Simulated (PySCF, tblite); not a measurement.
# C6H6F3P: infrared bands, NMR shifts and electronic excitations in gas and solvents

Aim: compute the infrared bands, NMR shifts and electronic excitations of C6H6F3P (`C/C=C/P1C=C1C(F)(F)F`), and see what a dielectric continuum does where one was used.

Programs: tblite 0.8.0 and PySCF 2.14.0, with density-fitted response routines of our own. Each step states its level of theory. These are calculated values for one molecule, in the gas phase or a continuum, unless marked as measured. Atoms are numbered from 0 throughout.

## Step 1: The starting structure

16 atoms, charge 0, multiplicity 1; geometry from: force field or distance geometry start.

Bonds of the start (Å): C0–C1 1.50, C1–C2 1.32, C2–P3 1.87, P3–C4 1.82, C4–C5 1.33, C5–C6 1.49, C6–F7 1.39, C6–F8 1.38, C6–F9 1.39, C5–P3 1.84, C0–H10 1.12, C0–H11 1.11, C0–H12 1.10, C1–H13 1.10, C2–H14 1.08, C4–H15 1.09.

## Step 2: Geometry optimisation with GFN2-xTB

The job: settings as JSON, then the geometry in Å.

```
{"job": {"kind": "relax", "xc": "GFN2-xTB", "basis": "xTB"}, "charge": 0, "multiplicity": 1}
C      3.354500    -0.300400     0.090800
C      2.124700     0.535500     0.275700
C      0.930100    -0.016100     0.313200
P     -0.499900     1.165500     0.552600
C     -1.444500     1.332500    -0.996700
C     -2.146400     0.662600    -0.090000
C     -3.424600    -0.032900     0.211000
F     -4.079900     0.553600     1.284200
F     -4.297800    -0.034000    -0.851200
F     -3.155200    -1.361200     0.516100
H      3.623500    -0.434600    -0.983300
H      4.212700     0.217100     0.558800
H      3.206000    -1.300600     0.514200
H      2.266800     1.616200     0.406400
H      0.735600    -1.069300     0.194500
H     -1.413200     1.742700    -2.007700
```

The run is started by

```console
OMP_NUM_THREADS=1 python probes_run.py task.json out
```

This one command runs all jobs of the session in turn.

The program printed:

```text
step      E/eV     max force
  0    -884.19638    1.820
  1    -884.36237    1.140
  2    -884.44369    0.896
  3    -884.47523    0.613
  4    -884.50621    0.550
  5    -884.52247    0.482
  6    -884.53826    0.347
  7    -884.55756    0.367
  8    -884.57391    0.515
  9    -884.59491    0.524
 10    -884.60921    0.283
 11    -884.61660    0.206
 12    -884.62025    0.169
 13    -884.62343    0.138
 14    -884.62619    0.158
 15    -884.62841    0.128
 16    -884.63021    0.095
 17    -884.63224    0.109
 18    -884.63490    0.161
 19    -884.63822    0.200
 20    -884.64199    0.167
 21    -884.64621    0.146
 22    -884.65133    0.163
 23    -884.65814    0.278
 24    -884.66669    0.374
 25    -884.67591    0.342
 26    -884.68485    0.229
 27    -884.69212    0.225
 28    -884.69730    0.179
 29    -884.70093    0.136
 30    -884.70341    0.111
 31    -884.70522    0.114
 32    -884.70658    0.121
 33    -884.70776    0.089
 34    -884.70870    0.078
 35    -884.70988    0.087
 36    -884.71101    0.105
 37    -884.71281    0.126
 38    -884.71472    0.127
 39    -884.71684    0.145
 40    -884.71873    0.124
 41    -884.72027    0.114
 42    -884.72147    0.092
 43    -884.72254    0.101
 44    -884.72358    0.116
 45    -884.72446    0.086
 46    -884.72512    0.067
 47    -884.72570    0.076
 48    -884.72647    0.089
 49    -884.72755    0.121
 50    -884.72882    0.118
 51    -884.73002    0.098
 52    -884.73099    0.123
 53    -884.73250    0.139
 54    -884.73446    0.131
 55    -884.73646    0.077
 56    -884.73698    0.053
 57    -884.73736    0.056
 58    -884.73778    0.055
 59    -884.73839    0.070
 60    -884.73896    0.057
 61    -884.73938    0.047
 62    -884.73970    0.055
 63    -884.74015    0.060
 64    -884.74090    0.092
 65    -884.74201    0.102
 66    -884.74329    0.099
 67    -884.74437    0.080
 68    -884.74512    0.070
 69    -884.74568    0.070
 70    -884.74615    0.066
 71    -884.74671    0.052
 72    -884.74738    0.074
 73    -884.74807    0.078
 74    -884.74873    0.062
 75    -884.74937    0.051
 76    -884.74986    0.065
 77    -884.75034    0.060
 78    -884.75070    0.058
 79    -884.75128    0.047
 80    -884.75167    0.051
 81    -884.75239    0.056
 82    -884.75297    0.068
 83    -884.75372    0.072
 84    -884.75466    0.077
 85    -884.75622    0.135
 86    -884.75732    0.104
 87    -884.75910    0.097
 88    -884.76014    0.080
 89    -884.76216    0.082
 90    -884.76353    0.083
 91    -884.76518    0.077
 92    -884.76606    0.065
 93    -884.76644    0.102
 94    -884.76723    0.070
 95    -884.76789    0.065
 96    -884.76888    0.062
 97    -884.76938    0.063
 98    -884.77008    0.067
 99    -884.77157    0.088
100    -884.77316    0.091
101    -884.77441    0.090
102    -884.77515    0.078
103    -884.77561    0.058
104    -884.77594    0.043
105    -884.77625    0.050
106    -884.77643    0.047
107    -884.77655    0.027
108    -884.77661    0.021
109    -884.77665    0.019
110    -884.77668    0.020
111    -884.77672    0.023
112    -884.77676    0.022
113    -884.77682    0.020
114    -884.77689    0.017
115    -884.77694    0.018
116    -884.77698    0.015
117    -884.77702    0.017
118    -884.77707    0.020
119    -884.77712    0.018
120    -884.77717    0.022
121    -884.77723    0.030
122    -884.77733    0.041
123    -884.77745    0.033
124    -884.77757    0.023
125    -884.77763    0.023
126    -884.77766    0.011
127    -884.77767    0.005
```

The steps of the relaxation: (not every step is listed)

| step | energy from step 0 (eV) | largest force (eV/Å) |
| --- | --- | --- |
| 0 | 0.0000 | 1.8195 |
| 1 | -0.1660 | 1.1403 |
| 2 | -0.2473 | 0.8960 |
| 3 | -0.2789 | 0.6126 |
| 4 | -0.3098 | 0.5502 |
| 5 | -0.3261 | 0.4816 |
| 6 | -0.3419 | 0.3471 |
| 7 | -0.3612 | 0.3670 |
| 8 | -0.3775 | 0.5149 |
| 19 | -0.4418 | 0.2005 |
| 30 | -0.5070 | 0.1108 |
| 41 | -0.5239 | 0.1142 |
| 52 | -0.5346 | 0.1231 |
| 63 | -0.5438 | 0.0604 |
| 74 | -0.5524 | 0.0623 |
| 85 | -0.5598 | 0.1346 |
| 96 | -0.5725 | 0.0622 |
| 107 | -0.5802 | 0.0275 |
| 118 | -0.5807 | 0.0196 |
| 122 | -0.5810 | 0.0413 |
| 123 | -0.5811 | 0.0333 |
| 124 | -0.5812 | 0.0226 |
| 125 | -0.5813 | 0.0234 |
| 126 | -0.5813 | 0.0114 |
| 127 | -0.5813 | 0.0055 |

Distances of close pairs at the start and the end, largest changes first:

| bond | before (Å) | after (Å) | change (Å) |
| --- | --- | --- | --- |
| C2–P3 | 1.870 | 1.820 | -0.050 |
| C6–F7 | 1.388 | 1.342 | -0.045 |
| C6–F9 | 1.389 | 1.346 | -0.043 |
| P3–C4 | 1.822 | 1.851 | +0.029 |
| C6–F8 | 1.375 | 1.346 | -0.029 |
| C0–H10 | 1.115 | 1.090 | -0.025 |
| C4–H15 | 1.091 | 1.068 | -0.023 |
| C0–H11 | 1.106 | 1.090 | -0.016 |

The next job starts from the end point, and lists it.

## Step 3: Harmonic vibrations with GFN2-xTB

The job: settings as JSON, then the geometry in Å.

```
{"job": {"kind": "ir", "xc": "GFN2-xTB", "basis": "xTB"}, "charge": 0, "multiplicity": 1}
C      3.098683    -0.469619     0.209323
C      2.035207     0.559566     0.361887
C      0.804509     0.457052    -0.131122
P     -0.439199     1.762331     0.119451
C     -1.609572     1.354717    -1.255670
C     -1.973106     0.768290    -0.140041
C     -2.984290    -0.131326     0.436309
F     -3.559316     0.378288     1.536849
F     -3.981982    -0.406672    -0.424888
F     -2.455507    -1.316168     0.794690
H      3.956674    -0.045704    -0.312281
H      3.442648    -0.798266     1.189614
H      2.735958    -1.331465    -0.345553
H      2.313224     1.445601     0.919561
H      0.501183    -0.421732    -0.690399
H     -1.892711     1.471533    -2.279140
```

The program printed:

```text
mode    cm-1     km/mol
  1      12.8      0.09
  2      39.7      0.87
  3      75.8      0.14
  4     125.9      2.92
  5     140.7      0.22
  6     158.9      0.32
  7     170.6      1.13
  8     248.8      1.88
  9     306.8      1.08
 10     342.7     12.78
 11     391.8      4.61
 12     408.5     14.78
 13     427.2      1.78
 14     518.3      1.42
 15     563.0     17.85
 16     642.3     32.73
 17     691.8      0.08
 18     711.5     28.40
 19     716.9      8.26
 20     800.9     45.29
 21     864.1     36.43
 22     931.4     20.83
 23     982.0     10.09
 24     985.1     21.25
 25    1025.4    291.89
 26    1027.8      2.91
 27    1035.4    288.50
 28    1103.5     18.05
 29    1153.4    349.75
 30    1204.9      6.58
 31    1278.6      0.42
 32    1396.2      8.59
 33    1467.6      5.79
 34    1473.7     17.43
 35    1666.0     62.46
 36    1751.7     67.79
 37    2999.8     18.46
 38    3009.6     11.02
 39    3015.0     23.13
 40    3038.2      0.38
 41    3051.4     54.51
 42    3153.6      0.69
```

The strongest bands and the atoms that carry them (share of the mass-weighted mode):

| cm⁻¹ | km/mol | atoms |
| --- | --- | --- |
| 801 | 45.3 | C2 50 %, P3 21 % |
| 864 | 36.4 | C5 26 %, H15 24 %, C4 17 %, F8 12 % |
| 1025 | 291.9 | C6 73 %, F9 15 % |
| 1035 | 288.5 | C6 74 %, F7 16 % |
| 1153 | 349.8 | C6 70 %, C5 10 % |
| 1666 | 62.5 | C1 54 %, C2 39 % |
| 1752 | 67.8 | C5 60 %, C4 35 % |
| 3051 | 54.5 | H13 57 %, H12 35 % |

## Step 4: Relaxing the molecule at PBE0-D3(BJ)/def2-SVP

The job: settings as JSON, then the geometry in Å.

```
{"job": {"xc": "PBE0", "basis": "def2-SVP", "d3": "d3bj", "grid": 1, "shake": 0.01, "kind": "geom"}, "charge": 0, "multiplicity": 1}
C      3.119090    -0.495180     0.213500
C      2.029530     0.555040     0.359730
C      0.784310     0.454730    -0.139770
P     -0.405970     1.764590     0.115920
C     -1.612380     1.348040    -1.266220
C     -1.977010     0.773110    -0.142430
C     -2.974710    -0.133320     0.436550
F     -3.543860     0.383740     1.531800
F     -3.983810    -0.401270    -0.405540
F     -2.458200    -1.318600     0.804710
H      3.947810    -0.048620    -0.303460
H      3.448450    -0.797350     1.196320
H      2.707680    -1.321250    -0.355150
H      2.296540     1.448370     0.926570
H      0.496740    -0.432500    -0.690140
H     -1.893240     1.485590    -2.271670
```

The program printed:

```text
step   0  E = -871.86536848  max force = 0.047098
step   1  E = -871.87178947  max force = 0.008346
step   2  E = -871.87213195  max force = 0.002702
step   3  E = -871.87220718  max force = 0.000899
step   4  E = -871.87221496  max force = 0.000793
step   5  E = -871.87216081  max force = 0.002064
step   6  E = -871.87219582  max force = 0.001263
step   7  E = -871.87218791  max force = 0.001006
step   8  E = -871.87217204  max force = 0.001334
step   9  E = -871.87218631  max force = 0.001123
step  10  E = -871.87219853  max force = 0.000960
step  11  E = -871.87220991  max force = 0.000839
step  12  E = -871.87222134  max force = 0.000662
step  13  E = -871.87223244  max force = 0.000376
optimisation converged
```

Run time: 3.5 min. Hardware: 1 thread of Arm Neoverse V1, shared host; peak memory 0.73 GiB.

Step by step: (the energy doesn't fall at every step)

| step | energy from step 0 (eV) | largest force component (eV/Å) |
| --- | --- | --- |
| 0 | 0.0000 | 2.4219 |
| 1 | -0.1747 | 0.4292 |
| 2 | -0.1840 | 0.1389 |
| 3 | -0.1861 | 0.0462 |
| 4 | -0.1863 | 0.0408 |
| 5 | -0.1848 | 0.1061 |
| 6 | -0.1858 | 0.0649 |
| 7 | -0.1856 | 0.0517 |
| 8 | -0.1851 | 0.0686 |
| 9 | -0.1855 | 0.0577 |
| 10 | -0.1859 | 0.0494 |
| 11 | -0.1862 | 0.0431 |
| 12 | -0.1865 | 0.0340 |
| 13 | -0.1868 | 0.0193 |

Distances of close pairs at the start and the end, largest changes first:

| bond | before (Å) | after (Å) | change (Å) |
| --- | --- | --- | --- |
| P3–C5 | 1.876 | 1.829 | -0.046 |
| P3–C4 | 1.881 | 1.842 | -0.040 |
| C4–H15 | 1.053 | 1.090 | +0.037 |
| C2–P3 | 1.788 | 1.823 | +0.035 |
| C0–C1 | 1.520 | 1.490 | -0.030 |
| C0–H10 | 1.074 | 1.103 | +0.029 |
| C0–H11 | 1.080 | 1.103 | +0.023 |
| C2–H14 | 1.083 | 1.099 | +0.016 |

The next job starts from the end point, and lists it.

| at the end point | value |
| --- | --- |
| point group (found at 0.08 Å tolerance) | C1 |
| rotational constants (GHz, main isotopes) | 2.287, 0.535, 0.494 |
| dipole moment (D) | 2.84 |

## Step 5: Shielding tensors: PBE0/pcSseg-1

The job: settings as JSON, then the geometry in Å.

```
{"job": {"kind": "nmr", "xc": "PBE0", "basis": "pcSseg-1"}, "charge": 0, "multiplicity": 1}
C      3.144827    -0.517727     0.449238
C      2.032560     0.471696     0.513557
C      0.817364     0.326379    -0.033770
P     -0.426127     1.647930     0.142230
C     -1.502141     1.409826    -1.333156
C     -1.991346     0.803870    -0.286510
C     -3.121515    -0.039017     0.173419
F     -3.735274     0.509433     1.220729
F     -4.030676    -0.209063    -0.788664
F     -2.687960    -1.246419     0.542348
H      4.033325    -0.077049    -0.033318
H      3.460085    -0.818539     1.462380
H      2.858480    -1.420989    -0.108108
H      2.244903     1.400352     1.063850
H      0.559755    -0.588722    -0.584977
H     -1.672690     1.609681    -2.390692
```

With the program's defaults for keys left out, this is: GIAO PBE0/pcSseg-1 NMR shielding, non-relativistic, gas phase.

The program printed:

```text
coarse grid: 15120 points
cycle   1  E = -872.0679386953  dE =  1.620e+00  |g| = 9.182e-01  |ddm| = 3.899e+00
cycle   2  E = -871.9269044573  dE =  1.410e-01  |g| = 1.343e+00  |ddm| = 1.236e+00
cycle   3  E = -872.2148061436  dE = -2.879e-01  |g| = 1.389e-01  |ddm| = 8.138e-01
cycle   4  E = -872.2181090687  dE = -3.303e-03  |g| = 7.726e-02  |ddm| = 2.035e-01
cycle   5  E = -872.2195143490  dE = -1.405e-03  |g| = 1.927e-02  |ddm| = 8.775e-02
cycle   6  E = -872.2195935648  dE = -7.922e-05  |g| = 4.344e-03  |ddm| = 2.324e-02
cycle   7  E = -872.2195983846  dE = -4.820e-06  |g| = 1.466e-03  |ddm| = 8.213e-03
final grid: 146224 points
cycle   8  E = -872.2985486567  dE = -4.044e-05  |g| = 8.590e-03  |ddm| = 3.173e-02
cycle   9  E = -872.2985343099  dE =  1.435e-05  |g| = 1.174e-02  |ddm| = 2.167e-02
cycle  10  E = -872.2985671476  dE = -3.284e-05  |g| = 1.126e-03  |ddm| = 1.360e-02
cycle  11  E = -872.2985674209  dE = -2.734e-07  |g| = 2.941e-04  |ddm| = 1.354e-03
cycle  12  E = -872.2985674403  dE = -1.935e-08  |g| = 1.086e-04  |ddm| = 4.129e-04
cycle  13  E = -872.2985674426  dE = -2.335e-09  |g| = 4.846e-05  |ddm| = 1.556e-04
cycle  14  E = -872.2985674432  dE = -5.634e-10  |g| = 9.467e-06  |ddm| = 5.571e-05
converged SCF energy = -872.2985674432

GIAO shielding tensors (ppm)
atom      isotropic    diamagn.    paramagn.     s11        s22        s33       span
  0 C      160.694     246.777     -86.083    145.318    152.614    184.151     38.834
  1 C       31.706     256.880    -225.174   -100.043     36.831    158.330    258.372
  2 C       35.292     262.682    -227.390    -62.015     56.025    111.867    173.883
  3 P      490.084     964.816    -474.733    203.683    299.582    966.986    763.303
  4 C       47.145     260.419    -213.274    -89.431     47.161    183.705    273.136
  5 C       48.343     266.912    -218.569    -91.619     74.055    162.592    254.211
  6 C       56.533     241.789    -185.255     47.093     50.313     72.193     25.099
  7 F      253.738     468.724    -214.987    177.596    251.090    332.527    154.931
  8 F      254.343     467.963    -213.621    182.919    244.097    336.012    153.093
  9 F      251.195     478.213    -227.018    177.470    242.266    333.848    156.378
 10 H       29.320      26.356       2.964     25.669     26.995     35.295      9.627
 11 H       29.282      27.252       2.030     25.717     27.003     35.126      9.409
 12 H       29.441      29.867      -0.426     25.663     29.302     33.357      7.694
 13 H       24.589      31.837      -7.248     21.577     23.514     28.677      7.100
 14 H       25.829      35.494      -9.666     21.927     25.097     30.462      8.536
 15 H       22.828      32.373      -9.545     19.457     23.681     25.345      5.889
```

It took 35 s on 1 thread of Arm Neoverse V1, shared host; peak memory 0.88 GiB.

Shifts follow as δ = σ(reference) − σ, with reference shieldings (ppm) from runs at the same level and on the same kind of geometry: ¹H TMS 31.27, ¹³C TMS 184.4, ¹⁹F CFCl3 177.2, ³¹P H3PO4 310.1. The references are single molecules in the gas phase, so shifts against H2O, NH3, PH3, H3PO4 or CFCl3 are not on the usual liquid scales and can be off by tens of ppm. Atoms listed in one row are averaged.

| atoms | environment | σ (ppm) | δ (ppm) | δ scaled to CDCl3 |
| --- | --- | --- | --- | --- |
| C1 | alkene CH | 31.7 | 152.7 | 147.8 |
| C2 | alkene CH | 35.3 | 149.1 | 144.3 |
| C4 | alkene CH | 47.1 | 137.3 | 132.8 |
| C5 | fully substituted alkene carbon | 48.3 | 136.1 | 131.6 |
| C6 | CF3 carbon | 56.5 | 127.9 | 123.7 |
| C0 | allylic methyl carbon | 160.7 | 23.7 | 22.5 |
| H15 | hydrogen on an alkene CH | 22.83 | 8.44 | 8.21 |
| H13 | hydrogen on an alkene CH | 24.59 | 6.68 | 6.54 |
| H14 | hydrogen on an alkene CH | 25.83 | 5.44 | 5.37 |
| H10, H11, H12 | hydrogen on an allylic methyl carbon | 29.35 | 1.92 | 2.04 |
| P3 | phosphorus bonded to 3 C, in a 3-membered ring | 490.1 | -180.0 | – |
| F7, F8, F9 | fluorine of a CF3 group | 253.1 | -75.8 | – |

The scaled column applies a straight-line fit of computed shieldings to shifts measured in CDCl3; 19F shifts take a fit of their own (root-mean-square error 0.21 ppm for H, 2.0 ppm for C).

Charges from the same density, by scheme (e):

| atoms | Mulliken | IAO | Hirshfeld | ESP fit |
| --- | --- | --- | --- | --- |
| C0 | -0.23 | -0.42 | -0.11 | -0.56 |
| C1 | -0.21 | -0.10 | -0.03 | 0.07 |
| C2 | -0.37 | -0.38 | -0.13 | -0.12 |
| P3 | 0.54 | 0.50 | 0.13 | -0.15 |
| C4 | -0.22 | -0.28 | -0.07 | -0.08 |
| C5 | -0.39 | -0.22 | -0.08 | -0.08 |
| C6 | 0.91 | 0.81 | 0.26 | 0.61 |
| F7, F8, F9 | -0.26 | -0.27 | -0.09 | -0.20 |

Mayer bond orders: C0–C1 1.06, C1–C2 1.85, C2–P3 0.94, P3–C4 0.89, C4–C5 1.68, C5–C6 0.96, C6–F7 1.00, C6–F8 1.01, C6–F9 1.00, C5–P3 0.85.

Ring of atoms P3, C4, C5: NICS(0) -23.6, NICS(1) -6.9, NICS(1)zz -14.9 ppm (means of both faces; NICS(1) differs between them: -4.9 and -8.9).

The two faces differ (NICS(1)zz -11.1 and -18.6 ppm, in the same order).

In rings of three or four atoms NICS is ruled by the nearby σ bonds, so it says little on aromaticity.

## Step 6: Excited states and response: wB97X-D/def2-SVPD

The job, as its differences from that of step 5:

```diff
@@ -1,2 +1,2 @@
-{"job": {"kind": "nmr", "xc": "PBE0", "basis": "pcSseg-1"}, "charge": 0, "multiplicity": 1}
+{"job": {"kind": "uv", "xc": "wB97X-D", "basis": "def2-SVPD", "ip": true, "dynamic": false}, "charge": 0, "multiplicity": 1}
 C      3.144827    -0.517727     0.449238
```

Method: TDDFT wB97X-D/def2-SVPD, vertical, gas phase, core orbitals frozen in the response.

The program printed:

```text
coarse grid: 15120 points
cycle   1  E = -872.1230070469  dE =  1.790e+00  |g| = 9.225e-01  |ddm| = 6.425e+00
cycle   2  E = -872.1133644771  dE =  9.643e-03  |g| = 1.049e+00  |ddm| = 2.109e+00
cycle   3  E = -872.2910253699  dE = -1.777e-01  |g| = 8.554e-02  |ddm| = 1.084e+00
cycle   4  E = -872.2923423472  dE = -1.317e-03  |g| = 4.427e-02  |ddm| = 2.436e-01
cycle   5  E = -872.2928143317  dE = -4.720e-04  |g| = 1.381e-02  |ddm| = 1.108e-01
cycle   6  E = -872.2928609261  dE = -4.659e-05  |g| = 2.508e-03  |ddm| = 3.525e-02
cycle   7  E = -872.2928636375  dE = -2.711e-06  |g| = 8.928e-04  |ddm| = 1.270e-02
final grid: 146224 points
cycle   8  E = -872.4055403208  dE = -1.570e-04  |g| = 8.024e-03  |ddm| = 2.085e-01
cycle   9  E = -872.4055451207  dE = -4.800e-06  |g| = 7.685e-03  |ddm| = 2.945e-02
cycle  10  E = -872.4055541292  dE = -9.008e-06  |g| = 7.844e-04  |ddm| = 8.375e-03
cycle  11  E = -872.4055542542  dE = -1.250e-07  |g| = 5.577e-04  |ddm| = 3.276e-03
cycle  12  E = -872.4055543250  dE = -7.083e-08  |g| = 1.156e-04  |ddm| = 1.224e-03
cycle  13  E = -872.4055543289  dE = -3.929e-09  |g| = 4.620e-05  |ddm| = 3.223e-04
cycle  14  E = -872.4055543297  dE = -8.010e-10  |g| = 1.119e-05  |ddm| = 1.608e-04
converged SCF energy = -872.4055543297

Static polarisability (au): isotropic 100.551, principal 79.972 83.548 138.131

Singlet excitations
state   eV       nm        f      main configurations
  1   4.8920    253.4   0.01095   H->L 0.95
  2   5.2761    235.0   0.04552   H-1->L 0.71, H-2->L 0.10
  3   5.3427    232.1   0.00570   H->L+1 0.90
  4   6.3494    195.3   0.40090   H-1->L+1 0.77, H-1->L 0.10
  5   6.7551    183.5   0.00456   H-3->L 0.61, H->L+4 0.13
  6   6.9756    177.7   0.22122   H->L+4 0.41, H->L+2 0.25, H-2->L 0.12
  7   7.1477    173.5   0.18913   H->L+3 0.26, H-3->L 0.18, H-2->L 0.10
  8   7.1930    172.4   0.02029   H-1->L+2 0.55, H-1->L+3 0.17
  9   7.2905    170.1   0.03859   H-2->L 0.20, H->L+3 0.18, H->L+2 0.13
 10   7.5799    163.6   0.01785   H->L+5 0.20, H->L+8 0.20, H->L+3 0.14

Triplet excitations (Tamm-Dancoff, eV): 3.9468 4.0484 4.6890 5.0479
Vertical ionisation energy (delta-SCF) = 9.1476 eV
```

Wall time 3.9 min (1 thread of Arm Neoverse V1, shared host); peak memory 1.2 GiB.

Frontier orbitals and where they lie:

| orbital | eV | atoms |
| --- | --- | --- |
| HOMO−3 | -11.44 | C4 30 %, C5 25 %, P3 19 % |
| HOMO−2 | -11.24 | P3 26 %, C5 17 %, C2 17 % |
| HOMO−1 | -9.23 | C2 26 %, C1 24 %, P3 12 % |
| HOMO | -9.02 | P3 47 %, C2 15 %, C4 15 % |
| LUMO | 0.52 | C4 26 %, C5 23 %, C1 12 % |
| LUMO+1 | 1.19 | P3 26 %, C4 20 %, C5 16 % |
| LUMO+2 | 2.32 | C0 20 %, C1 16 %, P3 14 % |

With each of the 10 states as a Gaussian band of 0.4 eV half-width at 1/e, the curve within the window shown has maxima at 236 nm (ε 2,300), 193 nm (ε 17,000), 176 nm (ε 19,000) L/(mol cm). Beyond the last state computed it falls off for lack of states. The curve at chosen wavelengths:

```tsv
nm	ε (L/mol/cm)
157	956
162	3980
167	10441
173	17810
178	18173
183	16087
188	16308
194	17405
199	14942
204	9990
209	5374
215	2335
220	1630
225	1762
230	2091
236	2261
241	2117
246	1793
251	1402
257	966
262	673
267	451
272	290
278	163
283	96
288	55
```

Further results of this job:

| property | computed |
| --- | --- |
| dipole moment (D) | 3.03 |
| polarisability (Å³) | 14.90 |
| HOMO–LUMO gap (eV) | 9.54 |
| −ε(HOMO) (eV) | 9.02 |

(Part 1 of 2 ends here.)
